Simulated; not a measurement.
# CsCl3: structure types compared, part 3 of 4

2 trial structures of CsCl3 are relaxed, then compared.

DFT PBE, scalar-relativistic, plane waves, PAW.

### Step 6. Rattled and relaxed without symmetry (candidate A)

Atoms are moved at random (σ = 0.15 Å a coordinate) and the cell is strained at random by about 1.5 %.

Contents of input.yaml:

```yaml
crystal:
  lattice:
    - [4.9918388312, -0.0337500964, -0.0174473115]
    - [-0.0337500964, 5.0187819145, 0.0128247186]
    - [-0.034894623, 0.0256494373, 10.0581555848]
  atoms:
    - { symbol: Cs, position: [0.0290135644, 1.0187141418, 0.4856650204] }
    - { symbol: Cs, position: [-0.0043150271, 0.0014252494, 1.027592017] }
    - { symbol: Cl, position: [1.0333659866, 0.5059287027, 0.2792422478] }
    - { symbol: Cl, position: [-0.0083385187, 0.4644440504, 0.7303356576] }
    - { symbol: Cl, position: [0.4540922273, 0.9753133525, 0.2355392288] }
    - { symbol: Cl, position: [0.5332811343, 1.019271693, 0.7507612077] }
    - { symbol: Cl, position: [0.497019493, 0.5042897219, 0.4752064294] }
    - { symbol: Cl, position: [0.4658811401, 0.5106130883, 1.0156581913] }
basis:
  ecutwfc: 420
kpoints:
  mp_grid: { grid: [6, 6, 4] }
hamiltonian:
  xc: pbe
scf:
  occupations: { method: gaussian, width: 0.1 }
output:
  forces: true
  stress: true
  eigenvalues: true
relax:
  adjacent_minimum: "off"
  f_tol: 0.015
  max_steps: 120
  cell: { stress_tol: 0.15 }
```

The run is started by

```bash
> dft run input.yaml --threads 1 --pin off --max-ram 2560MiB --backend cpu --events-out ev --progress --plain --runs-dir out
```

The program printed:

```text
Warning: RAYON_NUM_THREADS=1 ignored (pool sized by the plan → 1); use --threads N
Engine: dft, aarch64-unknown-linux-gnu
Pseudopotentials: kind: paw
Pseudopotential: Cs, paw, valence charge 9, recommended cutoff 420 eV (normal), Cs.paw
Pseudopotential: Cl, paw, valence charge 7, recommended cutoff 420 eV (normal), Cl.paw
Functional definition: PBE
  parameter kappa = 0.804
  parameter beta = 0.06672455060314922
  exchange = pbe_x(kappa = kappa, mu = beta*pi^2/3)
  correlation = pbe_c(beta = beta)
Crystal: 8 atoms, lattice volume = 251.970 Å³
Basis set: ecut = 420 eV, 4943 PW (Γ), exchange–correlation on 72×72×144 points (8 copies of the dense FFT grid, shifted against one another)
Bands: 38, of which v1, the nominal top of the filled ones, is band 30 counted from 1 (29 counted from 0)
Symmetry: 1 space group operations
Space group: P1 (ITA 1), of the structure as read, at distance tolerance 6.3e-5 Å
k-points: 76 of 144 (time reversal used)
Non-local potential: Cs, projectors of the file, l = 0: 3, l = 1: 2, l = 2: 2, l = 3: 2
Non-local potential: Cl, projectors of the file, l = 0: 2, l = 1: 2, l = 2: 2
PAW form: soft (Blöchl's): semilocal exchange-correlation on the pseudo side does not see the compensation charge
PAW one-centre angular grid: Cs, 194 points (default); XC on 64 Gauss nodes
PAW one-centre angular grid: Cl, 110 points (default); XC on 64 Gauss nodes
Initial density: superposition of atomic densities (neutral atoms: chi_scale 0, normalization atom), corrected by the library's trained network
Initial wavefunctions: pseudopotential atomic-orbital guess
Functional: x = pbe(κ = 0.804, μ = 0.2195149727645171), c = pbe(β = 0.06672455060314922)
SCF iter   1: F=—  HF=-17822.637606 eV  |F-HF|=—  |Δ(HF+E_count)|=         —  Δρ=9.37e-3  dr2=1.01e0  ethr=1.77e-3  ⟨swp⟩=10.7  Hψ=15618  notcnv=0  defer=76
preconditioner: auto → LDOS  [metal: Δε(μ)=0.002 eV  Ē_g=10.581 eV  σ=0.100 eV  W_gap=0.01  n_scr=38 (ndim 8)  ℏωp=17.5 eV  f_vac=0.013  D(μ)=24.24/eV (n_scr^D=316)  β→1.0]
SCF iter   2: F=—  HF=-17822.621709 eV  |F-HF|=—  |Δ(HF+E_count)|=   1.59e-2  Δρ=6.04e-3  dr2=5.71e-2  ethr=1.69e-3  ⟨swp⟩=1.0  Hψ=3496  notcnv=0  defer=89
SCF iter   3: F=—  HF=-17822.611362 eV  |F-HF|=—  |Δ(HF+E_count)|=   1.03e-2  Δρ=1.29e-3  dr2=1.18e-2  ethr=9.51e-5  ⟨swp⟩=1.4  Hψ=2843  notcnv=0  defer=106
SCF iter   4: F=—  HF=-17822.610968 eV  |F-HF|=—  |Δ(HF+E_count)|=   3.94e-4  Δρ=7.81e-4  dr2=3.94e-3  ethr=1.96e-5  ⟨swp⟩=1.4  Hψ=2804  notcnv=0  defer=106
SCF iter   5: F=—  HF=-17822.610822 eV  |F-HF|=—  |Δ(HF+E_count)|=   1.46e-4  Δρ=4.39e-4  dr2=1.33e-3  ethr=6.56e-6  ⟨swp⟩=1.6  Hψ=2873  notcnv=0  defer=106
SCF iter   6: F=—  HF=-17822.610774 eV  |F-HF|=—  |Δ(HF+E_count)|=   4.80e-5  Δρ=3.03e-4  dr2=5.90e-4  ethr=2.22e-6  ⟨swp⟩=1.6  Hψ=2875  notcnv=0  defer=106
SCF iter   7: F=—  HF=-17822.610732 eV  |F-HF|=—  |Δ(HF+E_count)|=   4.22e-5  Δρ=1.52e-4  dr2=1.75e-4  ethr=9.83e-7  ⟨swp⟩=1.3  Hψ=2817  notcnv=0  defer=106
SCF iter   8: F=—  HF=-17822.610725 eV  |F-HF|=—  |Δ(HF+E_count)|=   6.69e-6  Δρ=7.22e-5  dr2=3.59e-5  ethr=2.92e-7  ⟨swp⟩=1.5  Hψ=2871  notcnv=0  defer=106
SCF iter   9: F=—  HF=-17822.610843 eV  |F-HF|=—  |Δ(HF+E_count)|=   1.17e-4  Δρ=2.63e-5  dr2=2.45e-6  ethr=5.99e-8  ⟨swp⟩=1.5  Hψ=2890  notcnv=0  defer=106
SCF iter  10: F=—  HF=-17822.610843 eV  |F-HF|=—  |Δ(HF+E_count)|=   1.06e-7  Δρ=1.12e-5  dr2=4.50e-7  ethr=4.08e-9  ⟨swp⟩=1.2  Hψ=2794  notcnv=0  defer=106
SCF iter  11: F=—  HF=-17822.610843 eV  |F-HF|=—  |Δ(HF+E_count)|=   4.86e-8  Δρ=5.84e-6  dr2=1.94e-7  ethr=1.67e-10  ⟨swp⟩=12.0  Hψ=12991  notcnv=0
SCF iter  12: F=—  HF=-17822.610843 eV  |F-HF|=—  |Δ(HF+E_count)|=   1.33e-8  Δρ=3.83e-6  dr2=1.02e-7  ethr=1.67e-10  ⟨swp⟩=3.5  Hψ=8212  notcnv=0
SCF iter  13: F=-17822.610843 eV  HF=-17822.610843 eV  |F-HF|=4.18e-8  |Δ(HF+E_count)|=   6.06e-9  Δρ=2.69e-6  dr2=4.77e-8  ethr=1.67e-10  ⟨swp⟩=3.1  Hψ=7089  notcnv=0
SCF 1 converged in 13 iterations: F = -17822.610843 eV  dr2 = 4.77e-8
relax step   1: F+E_penalty+E_count = -17822.61084256 eV  Δ(F+E_penalty+E_count) = +0.000e0 eV  max|allowed force component| = 6.322e-1 eV/Å  Δτ_max = 0.0000 Å  P = +0.909 GPa  Ω = 251.970 Å³  (13 SCF iters, dr2 threshold 1.00e-7 eV, accepted)
Crystal: 8 atoms, lattice volume = 256.427 Å³
Basis set: ecut = 420 eV, 5013 PW (Γ), exchange–correlation on 72×72×144 points (8 copies of the dense FFT grid, shifted against one another)
Initial density: handed on by an earlier stage of this run
Initial wavefunctions: those handed on with the density
SCF iter   1: F=—  HF=-17823.892840 eV  |F-HF|=—  |Δ(HF+E_count)|=         —  Δρ=3.66e-2  dr2=2.11e1  ethr=3.10e-3  ⟨swp⟩=8.2  Hψ=12082  notcnv=0  defer=75
preconditioner: auto → LDOS  [metal: Δε(μ)=0.000 eV  Ē_g=10.670 eV  σ=0.100 eV  W_gap=0.00  n_scr=40 (ndim 8)  ℏωp=17.4 eV  f_vac=0.011  D(μ)=21.01/eV (n_scr^D=240)  β→1.0]
SCF iter   2: F=—  HF=-17824.864088 eV  |F-HF|=—  |Δ(HF+E_count)|=   9.71e-1  Δρ=6.21e-2  dr2=4.12e1  ethr=3.10e-3  ⟨swp⟩=3.8  Hψ=6380  notcnv=0  defer=100
SCF iter   3: F=—  HF=-17823.565228 eV  |F-HF|=—  |Δ(HF+E_count)|=    1.30e0  Δρ=4.33e-2  dr2=2.08e1  ethr=3.10e-3  ⟨swp⟩=1.2  Hψ=2807  notcnv=0  defer=100
SCF iter   4: F=—  HF=-17822.933698 eV  |F-HF|=—  |Δ(HF+E_count)|=   6.32e-1  Δρ=1.67e-2  dr2=3.60e0  ethr=3.10e-3  ⟨swp⟩=3.0  Hψ=4123  notcnv=0  defer=111
SCF iter   5: F=—  HF=-17822.871652 eV  |F-HF|=—  |Δ(HF+E_count)|=   6.20e-2  Δρ=9.83e-3  dr2=1.12e0  ethr=3.10e-3  ⟨swp⟩=1.0  Hψ=2808  notcnv=0  defer=110
SCF iter   6: F=—  HF=-17822.853626 eV  |F-HF|=—  |Δ(HF+E_count)|=   1.80e-2  Δρ=5.42e-3  dr2=3.04e-1  ethr=1.87e-3  ⟨swp⟩=1.0  Hψ=2778  notcnv=0  defer=110
SCF iter   7: F=—  HF=-17822.849147 eV  |F-HF|=—  |Δ(HF+E_count)|=   4.48e-3  Δρ=4.19e-3  dr2=1.49e-1  ethr=5.06e-4  ⟨swp⟩=1.0  Hψ=2778  notcnv=0  defer=110
SCF iter   8: F=—  HF=-17822.846997 eV  |F-HF|=—  |Δ(HF+E_count)|=   2.15e-3  Δρ=2.97e-3  dr2=6.27e-2  ethr=2.48e-4  ⟨swp⟩=1.0  Hψ=2778  notcnv=0  defer=110
SCF iter   9: F=—  HF=-17822.845150 eV  |F-HF|=—  |Δ(HF+E_count)|=   1.85e-3  Δρ=1.76e-3  dr2=1.15e-2  ethr=1.04e-4  ⟨swp⟩=1.0  Hψ=2778  notcnv=0  defer=110
SCF iter  10: F=—  HF=-17822.844191 eV  |F-HF|=—  |Δ(HF+E_count)|=   9.59e-4  Δρ=9.77e-4  dr2=7.18e-3  ethr=1.92e-5  ⟨swp⟩=1.0  Hψ=2788  notcnv=0  defer=110
SCF iter  11: F=—  HF=-17822.843928 eV  |F-HF|=—  |Δ(HF+E_count)|=   2.63e-4  Δρ=4.73e-4  dr2=1.57e-3  ethr=1.20e-5  ⟨swp⟩=1.0  Hψ=2831  notcnv=0  defer=108
SCF iter  12: F=—  HF=-17822.843845 eV  |F-HF|=—  |Δ(HF+E_count)|=   8.25e-5  Δρ=2.91e-4  dr2=5.64e-4  ethr=2.62e-6  ⟨swp⟩=1.0  Hψ=2780  notcnv=0  defer=108
SCF iter  13: F=—  HF=-17822.843939 eV  |F-HF|=—  |Δ(HF+E_count)|=   9.40e-5  Δρ=1.34e-4  dr2=1.36e-4  ethr=9.40e-7  ⟨swp⟩=1.0  Hψ=2896  notcnv=0  defer=108
SCF iter  14: F=—  HF=-17822.843934 eV  |F-HF|=—  |Δ(HF+E_count)|=   4.89e-6  Δρ=7.49e-5  dr2=4.53e-5  ethr=2.27e-7  ⟨swp⟩=1.0  Hψ=2791  notcnv=0  defer=108
SCF iter  15: F=—  HF=-17822.843933 eV  |F-HF|=—  |Δ(HF+E_count)|=   1.76e-6  Δρ=3.11e-5  dr2=7.87e-6  ethr=7.54e-8  ⟨swp⟩=1.0  Hψ=2782  notcnv=0  defer=108
SCF iter  16: F=—  HF=-17822.843932 eV  |F-HF|=—  |Δ(HF+E_count)|=   2.54e-7  Δρ=2.06e-5  dr2=3.20e-6  ethr=1.31e-8  ⟨swp⟩=1.6  Hψ=2889  notcnv=0  defer=108
SCF iter  17: F=-17822.843932 eV  HF=-17822.843932 eV  |F-HF|=5.67e-7  |Δ(HF+E_count)|=   1.87e-7  Δρ=9.87e-6  dr2=6.30e-7  ethr=1.33e-9  ⟨swp⟩=12.8  Hψ=13254  notcnv=0
SCF 2 converged in 17 iterations: F = -17822.843932 eV  dr2 = 6.30e-7
relax step   2: F+E_penalty+E_count = -17822.84393161 eV  Δ(F+E_penalty+E_count) = -2.331e-1 eV  max|allowed force component| = 2.094e-1 eV/Å  Δτ_max = 0.1770 Å  P = +0.177 GPa  Ω = 256.427 Å³  energy of the carried Pulay correction = -2.215e-5 eV  (17 SCF iters, dr2 threshold 8.00e-7 eV, accepted)
Crystal: 8 atoms, lattice volume = 258.782 Å³
Basis set: ecut = 420 eV, 5069 PW (Γ), exchange–correlation on 72×72×144 points (8 copies of the dense FFT grid, shifted against one another)
SCF iter   1: F=—  HF=-17823.779121 eV  |F-HF|=—  |Δ(HF+E_count)|=         —  Δρ=3.34e-2  dr2=1.15e1  ethr=3.10e-3  ⟨swp⟩=8.2  Hψ=11952  notcnv=0  defer=62
preconditioner: auto → LDOS  [metal: Δε(μ)=0.006 eV  Ē_g=10.593 eV  σ=0.100 eV  W_gap=0.03  n_scr=40 (ndim 8)  ℏωp=17.3 eV  f_vac=0.014  D(μ)=10.09/eV (n_scr^D=76)  β→1.0]
SCF iter   2: F=—  HF=-17827.344454 eV  |F-HF|=—  |Δ(HF+E_count)|=    3.57e0  Δρ=7.28e-2  dr2=5.66e1  ethr=3.10e-3  ⟨swp⟩=3.9  Hψ=6707  notcnv=0  defer=108  recentre
SCF iter   3: F=—  HF=-17823.350510 eV  |F-HF|=—  |Δ(HF+E_count)|=    3.99e0  Δρ=1.86e-2  dr2=1.89e0  ethr=3.10e-3  ⟨swp⟩=3.0  Hψ=6357  notcnv=0  defer=167
SCF iter   4: F=—  HF=-17823.217838 eV  |F-HF|=—  |Δ(HF+E_count)|=   1.33e-1  Δρ=1.22e-2  dr2=8.30e-1  ethr=3.10e-3  ⟨swp⟩=2.0  Hψ=3633  notcnv=0  defer=99
SCF iter   5: F=—  HF=-17823.164518 eV  |F-HF|=—  |Δ(HF+E_count)|=   5.33e-2  Δρ=3.47e-3  dr2=1.17e-1  ethr=1.38e-3  ⟨swp⟩=1.0  Hψ=2789  notcnv=0  defer=99
SCF iter   6: F=—  HF=-17823.161420 eV  |F-HF|=—  |Δ(HF+E_count)|=   3.10e-3  Δρ=1.79e-3  dr2=1.52e-2  ethr=1.96e-4  ⟨swp⟩=1.0  Hψ=2789  notcnv=0  defer=99
SCF iter   7: F=—  HF=-17823.160728 eV  |F-HF|=—  |Δ(HF+E_count)|=   6.92e-4  Δρ=7.96e-4  dr2=3.95e-3  ethr=2.54e-5  ⟨swp⟩=1.0  Hψ=2789  notcnv=0  defer=99
SCF iter   8: F=—  HF=-17823.160715 eV  |F-HF|=—  |Δ(HF+E_count)|=   1.29e-5  Δρ=6.67e-4  dr2=3.05e-3  ethr=6.59e-6  ⟨swp⟩=1.0  Hψ=2789  notcnv=0  defer=99
SCF iter   9: F=—  HF=-17823.160607 eV  |F-HF|=—  |Δ(HF+E_count)|=   1.08e-4  Δρ=3.76e-4  dr2=1.10e-3  ethr=5.09e-6  ⟨swp⟩=1.0  Hψ=2789  notcnv=0  defer=99
SCF iter  10: F=—  HF=-17823.160569 eV  |F-HF|=—  |Δ(HF+E_count)|=   3.80e-5  Δρ=2.08e-4  dr2=2.76e-4  ethr=1.83e-6  ⟨swp⟩=1.0  Hψ=2798  notcnv=0  defer=99
SCF iter  11: F=—  HF=-17823.160676 eV  |F-HF|=—  |Δ(HF+E_count)|=   1.07e-4  Δρ=1.26e-4  dr2=1.22e-4  ethr=4.60e-7  ⟨swp⟩=1.0  Hψ=2895  notcnv=0  defer=99
SCF iter  12: F=—  HF=-17823.160667 eV  |F-HF|=—  |Δ(HF+E_count)|=   8.54e-6  Δρ=4.71e-5  dr2=1.18e-5  ethr=2.04e-7  ⟨swp⟩=1.0  Hψ=2789  notcnv=0  defer=99
SCF iter  13: F=—  HF=-17823.160667 eV  |F-HF|=—  |Δ(HF+E_count)|=   9.25e-7  Δρ=2.14e-5  dr2=2.79e-6  ethr=1.97e-8  ⟨swp⟩=1.4  Hψ=2881  notcnv=0  defer=99
SCF iter  14: F=—  HF=-17823.160667 eV  |F-HF|=—  |Δ(HF+E_count)|=   1.81e-8  Δρ=1.41e-5  dr2=1.11e-6  ethr=1.33e-9  ⟨swp⟩=13.7  Hψ=13345  notcnv=0
SCF iter  15: F=-17823.160666 eV  HF=-17823.160667 eV  |F-HF|=3.11e-7  |Δ(HF+E_count)|=   4.34e-8  Δρ=8.48e-6  dr2=3.66e-7  ethr=1.33e-9  ⟨swp⟩=4.6  Hψ=9046  notcnv=0
SCF 3 converged in 15 iterations: F = -17823.160666 eV  dr2 = 3.66e-7
relax step   3: F+E_penalty+E_count = -17823.16066623 eV  Δ(F+E_penalty+E_count) = -3.167e-1 eV  max|allowed force component| = 6.109e-1 eV/Å  Δτ_max = 0.2000 Å  P = -0.050 GPa  Ω = 258.782 Å³  energy of the carried Pulay correction = -3.369e-5 eV  (15 SCF iters, dr2 threshold 8.00e-7 eV, accepted)
[... 20 lines left out ...]
relax step   4: F+E_penalty+E_count = -17823.76593921 eV  Δ(F+E_penalty+E_count) = -6.053e-1 eV  max|allowed force component| = 1.022e0 eV/Å  Δτ_max = 0.1949 Å  P = -0.318 GPa  Ω = 264.025 Å³  energy of the carried Pulay correction = -5.901e-5 eV  (16 SCF iters, dr2 threshold 8.00e-7 eV, accepted)
Crystal: 8 atoms, lattice volume = 272.019 Å³
Basis set: ecut = 420 eV, 5319 PW (Γ), exchange–correlation on 72×72×144 points (8 copies of the dense FFT grid, shifted against one another)
SCF iter   1: F=—  HF=-17824.963328 eV  |F-HF|=—  |Δ(HF+E_count)|=         —  Δρ=2.97e-2  dr2=7.74e0  ethr=3.10e-3  ⟨swp⟩=8.1  Hψ=11698  notcnv=0  defer=67
preconditioner: auto → Resta (q_TF=auto, 2.121 Å⁻¹)  ε∞=3.5  [insulator: Δε(μ)=0.306 eV  Ē_g=10.724 eV  σ=0.100 eV  W_gap=0.96  n_scr=44 (ndim 8)  ℏωp=16.8 eV  f_vac=0.038  D(μ)=0.52/eV (n_scr^D=0)  ε∞_Penn≈3.5]
SCF iter   2: F=—  HF=-17828.035726 eV  |F-HF|=—  |Δ(HF+E_count)|=    3.07e0  Δρ=6.39e-2  dr2=4.65e1  ethr=3.10e-3  ⟨swp⟩=3.8  Hψ=6234  notcnv=0  defer=159  recentre
preconditioner: auto → LDOS  [metal: Δε(μ)=0.001 eV  Ē_g=10.963 eV  σ=0.100 eV  W_gap=0.01  n_scr=44 (ndim 8)  ℏωp=16.8 eV  f_vac=0.040  D(μ)=11.89/eV (n_scr^D=104)  β→1.0]
SCF iter   3: F=—  HF=-17824.574701 eV  |F-HF|=—  |Δ(HF+E_count)|=    3.46e0  Δρ=1.35e-2  dr2=9.04e-1  ethr=3.10e-3  ⟨swp⟩=3.1  Hψ=5219  notcnv=0  defer=130
SCF iter   4: F=—  HF=-17824.493275 eV  |F-HF|=—  |Δ(HF+E_count)|=   8.14e-2  Δρ=1.18e-2  dr2=9.37e-1  ethr=1.51e-3  ⟨swp⟩=1.1  Hψ=3501  notcnv=0  defer=151
SCF iter   5: F=—  HF=-17824.443673 eV  |F-HF|=—  |Δ(HF+E_count)|=   4.96e-2  Δρ=1.97e-3  dr2=1.08e-2  ethr=1.51e-3  ⟨swp⟩=1.0  Hψ=2729  notcnv=0  defer=151
SCF iter   6: F=—  HF=-17824.443113 eV  |F-HF|=—  |Δ(HF+E_count)|=   5.60e-4  Δρ=1.18e-3  dr2=8.68e-3  ethr=1.80e-5  ⟨swp⟩=3.2  Hψ=5743  notcnv=0  defer=103
SCF iter   7: F=—  HF=-17824.443545 eV  |F-HF|=—  |Δ(HF+E_count)|=   4.32e-4  Δρ=1.73e-3  dr2=1.98e-2  ethr=1.45e-5  ⟨swp⟩=1.0  Hψ=2783  notcnv=0  defer=103  recentre
SCF iter   8: F=—  HF=-17824.443011 eV  |F-HF|=—  |Δ(HF+E_count)|=   5.33e-4  Δρ=7.00e-4  dr2=2.35e-3  ethr=1.45e-5  ⟨swp⟩=1.0  Hψ=2783  notcnv=0  defer=103
SCF iter   9: F=—  HF=-17824.442931 eV  |F-HF|=—  |Δ(HF+E_count)|=   8.02e-5  Δρ=5.75e-4  dr2=2.52e-3  ethr=3.92e-6  ⟨swp⟩=1.0  Hψ=2783  notcnv=0  defer=103
SCF iter  10: F=—  HF=-17824.442849 eV  |F-HF|=—  |Δ(HF+E_count)|=   8.27e-5  Δρ=3.29e-4  dr2=6.03e-4  ethr=3.92e-6  ⟨swp⟩=1.0  Hψ=2783  notcnv=0  defer=103
SCF iter  11: F=—  HF=-17824.442899 eV  |F-HF|=—  |Δ(HF+E_count)|=   5.07e-5  Δρ=1.79e-4  dr2=1.87e-4  ethr=1.01e-6  ⟨swp⟩=1.0  Hψ=2832  notcnv=0  defer=103
SCF iter  12: F=—  HF=-17824.442879 eV  |F-HF|=—  |Δ(HF+E_count)|=   2.00e-5  Δρ=9.44e-5  dr2=4.85e-5  ethr=3.11e-7  ⟨swp⟩=1.0  Hψ=2789  notcnv=0  defer=103
SCF iter  13: F=—  HF=-17824.442873 eV  |F-HF|=—  |Δ(HF+E_count)|=   6.50e-6  Δρ=3.63e-5  dr2=6.99e-6  ethr=8.09e-8  ⟨swp⟩=1.7  Hψ=3016  notcnv=0  defer=103
SCF iter  14: F=—  HF=-17824.442872 eV  |F-HF|=—  |Δ(HF+E_count)|=   6.48e-7  Δρ=1.76e-5  dr2=1.67e-6  ethr=1.17e-8  ⟨swp⟩=2.7  Hψ=4908  notcnv=0  defer=103
SCF iter  15: F=-17824.442872 eV  HF=-17824.442872 eV  |F-HF|=4.88e-7  |Δ(HF+E_count)|=   5.45e-8  Δρ=1.06e-5  dr2=5.89e-7  ethr=1.33e-9  ⟨swp⟩=13.7  Hψ=13830  notcnv=0
SCF 5 converged in 15 iterations: F = -17824.442872 eV  dr2 = 5.89e-7
relax step   5: F+E_penalty+E_count = -17824.44287175 eV  Δ(F+E_penalty+E_count) = -6.769e-1 eV  max|allowed force component| = 1.056e0 eV/Å  Δτ_max = 0.1810 Å  P = -0.299 GPa  Ω = 272.019 Å³  energy of the carried Pulay correction = -9.666e-5 eV  (15 SCF iters, dr2 threshold 8.00e-7 eV, accepted)
Crystal: 8 atoms, lattice volume = 274.422 Å³
Basis set: ecut = 420 eV, 5365 PW (Γ), exchange–correlation on 72×72×144 points (8 copies of the dense FFT grid, shifted against one another)
SCF iter   1: F=—  HF=-17825.605208 eV  |F-HF|=—  |Δ(HF+E_count)|=         —  Δρ=2.73e-2  dr2=6.81e0  ethr=3.10e-3  ⟨swp⟩=7.9  Hψ=12764  notcnv=0  defer=95
preconditioner: auto → Resta (q_TF=auto, 2.118 Å⁻¹)  ε∞=3.3  [insulator: Δε(μ)=0.665 eV  Ē_g=11.035 eV  σ=0.100 eV  W_gap=1.00  n_scr=46 (ndim 8)  ℏωp=16.8 eV  f_vac=0.050  D(μ)=0.00/eV (n_scr^D=0)  ε∞_Penn≈3.3]
SCF iter   2: F=—  HF=-17827.508956 eV  |F-HF|=—  |Δ(HF+E_count)|=    1.90e0  Δρ=4.75e-2  dr2=1.86e1  ethr=3.10e-3  ⟨swp⟩=3.7  Hψ=6214  notcnv=0  defer=158  recentre
Step cancelled. What follows is not a result of the run: it is the report of the last solve that finished, which converged after 15 SCF iterations.
Free energy (F): -17824.442872 eV
Harris-Foulkes:  -17824.442872 eV  (|F-HF|=4.88e-7)
Internal energy: -17824.359741 eV  (E = F + TS)
E sigma→0 (E₀):  -17824.401306 eV
Entropy (-TS):   -0.083131 eV (-10.391 meV/atom)
Fermi energy:    1.842885 eV
--- Per-component energies (eV) ---
  E_band       = -272.014681
  E_kinetic    = 1241.331334
  E_local      = -2027.859564  (includes V_loc(G=0)·N_el)
  E_nonlocal   = 231.631600
  E_hartree    = 640.614577
  E_xc         = -986.195758
  E_vxc        = -977.778763  (∫ρ·V_xc dr)
  E_paw        = -14087.184810  (= ΣΔE_a)
  E_vpaw       = -20.569930  (= ΣTr[D̂ρ^β])
  E_aug_tail   = 0.000601  (compensation charges beyond the density's cutoff)
  E_ewald      = -2836.697720
  E_smearing   = -0.083131  (= −TS)
  E_closure    = -0.000000  (closes the sum)
  Σ components = -17824.442872   (vs F -17824.442872, Δ=0.00e0)
--- Forces (eV/Å), atoms counted from 1 ---
  atom   1  Cs    -0.01080733     0.08872341     0.03167742
  atom   2  Cs     0.12439311     0.02003736     0.07033515
  atom   3  Cl     0.89439447    -0.19938338     1.05619642
  atom   4  Cl    -0.14141935     0.00474520    -0.27534370
  atom   5  Cl     0.09047009    -0.37639787    -0.49865860
  atom   6  Cl    -0.07371501    -0.02366250    -0.05174625
  atom   7  Cl    -0.92171896     0.07356845    -0.74730339
  atom   8  Cl     0.03838821     0.41247840     0.41491072
  max |Σ_I F_I| component: 1.09e-4 eV/Å
--- Stress (GPa, compression-positive) ---
       -0.414947       0.067242      -1.587922
        0.067243       0.525606      -0.800530
       -1.587923      -0.800531      -1.009547
  P = ⅓ Tr σ = -0.2996 GPa (-2.996 kbar)
--- Band table (eV; the first three rows and the last of 76) ---
  k-point 0: bands = ["-17.8226", "-17.5345", "-13.7233", "-12.0906", "-12.0533", "-11.7603", "-11.1346", "-11.0514", "-4.7808", "-4.7031", "-4.6576", "-4.4199", "-4.4075", "-4.3669", "-2.8569", "-1.3590", "-1.0615", "-0.9886", "-0.8898", "-0.1609", "-0.0786", "0.1603", "0.2382", "0.4434", "0.5591", "0.6358", "0.6706", "0.8239", "0.8992", "1.8203", "1.9235", "2.0929", "7.1502", "7.5479", "7.7583", "8.3350", "8.5667", "8.9649"]
  k-point 1: bands = ["-17.8226", "-17.5346", "-13.7233", "-12.1160", "-12.0202", "-11.7674", "-11.1356", "-11.0511", "-4.7802", "-4.7009", "-4.6577", "-4.4186", "-4.4040", "-4.3714", "-2.8638", "-1.3622", "-1.0621", "-0.9893", "-0.8890", "-0.1832", "-0.0243", "0.1451", "0.2633", "0.4445", "0.5551", "0.6467", "0.6733", "0.7897", "0.9046", "1.8203", "1.9270", "2.0499", "7.3019", "7.6359", "7.8858", "8.2679", "8.4953", "8.9317"]
  k-point 2: bands = ["-17.8225", "-17.5347", "-13.7233", "-12.1301", "-11.9976", "-11.7753", "-11.1367", "-11.0508", "-4.7796", "-4.6987", "-4.6580", "-4.4180", "-4.3998", "-4.3758", "-2.8707", "-1.3658", "-1.0626", "-0.9900", "-0.8873", "-0.1965", "0.0249", "0.1246", "0.2980", "0.4375", "0.5469", "0.6578", "0.6982", "0.7392", "0.9077", "1.8238", "1.9347", "1.9989", "7.4959", "7.7882", "8.0314", "8.2212", "8.4107", "8.5423"]
  k-point 75: bands = ["-17.8048", "-17.5186", "-13.6866", "-12.0498", "-11.9662", "-11.8220", "-11.1893", "-11.1631", "-4.8796", "-4.8484", "-4.7489", "-4.5230", "-4.5123", "-4.4631", "-2.8683", "-1.4528", "-1.1908", "-1.1439", "-0.8067", "-0.2810", "-0.1213", "0.0438", "0.2009", "0.3570", "0.6872", "0.7454", "0.9457", "1.1112", "1.3018", "1.8560", "1.9614", "2.0355", "8.5800", "8.8641", "9.0741", "9.1524", "9.4089", "9.5609"]
End of that report.
Error: SIGTERM received: cancelled by the caller after 2 completed SCF iterations
```

It took 15 min on 1 thread of Arm Neoverse N1, shared host.

It was stopped at the time limit.

### Step 7. Candidate B: BiF3 (D0_3) type (Fm-3m, No. 225)

The structure is cubic, space group Fm-3m (No. 225). Conventional cell: a = 8.256 Å, b = 8.256 Å, c = 8.256 Å, α = 90.00°, β = 90.00°, γ = 90.00°. Cs (site symmetry m-3m) has 8 Cl at 3.58 Å as nearest neighbours. Cl (site symmetry m-3m) is surrounded by 8 Cl at 3.58 Å. Around Cl (site symmetry -43m) lie 4 Cs at 3.58 Å and 4 Cl at 3.58 Å.

```xyz
4
Lattice="0.0000 4.1281 4.1281 4.1281 0.0000 4.1281 4.1281 4.1281 0.0000" Properties=species:S:1:pos:R:3 pbc="T T T"
Cs    0.0000    0.0000    0.0000
Cl    4.1281    4.1281    4.1281
Cl    2.0640    2.0640    2.0640
Cl    6.1921    6.1921    6.1921
```

(Part 3 of 4 ends here.)
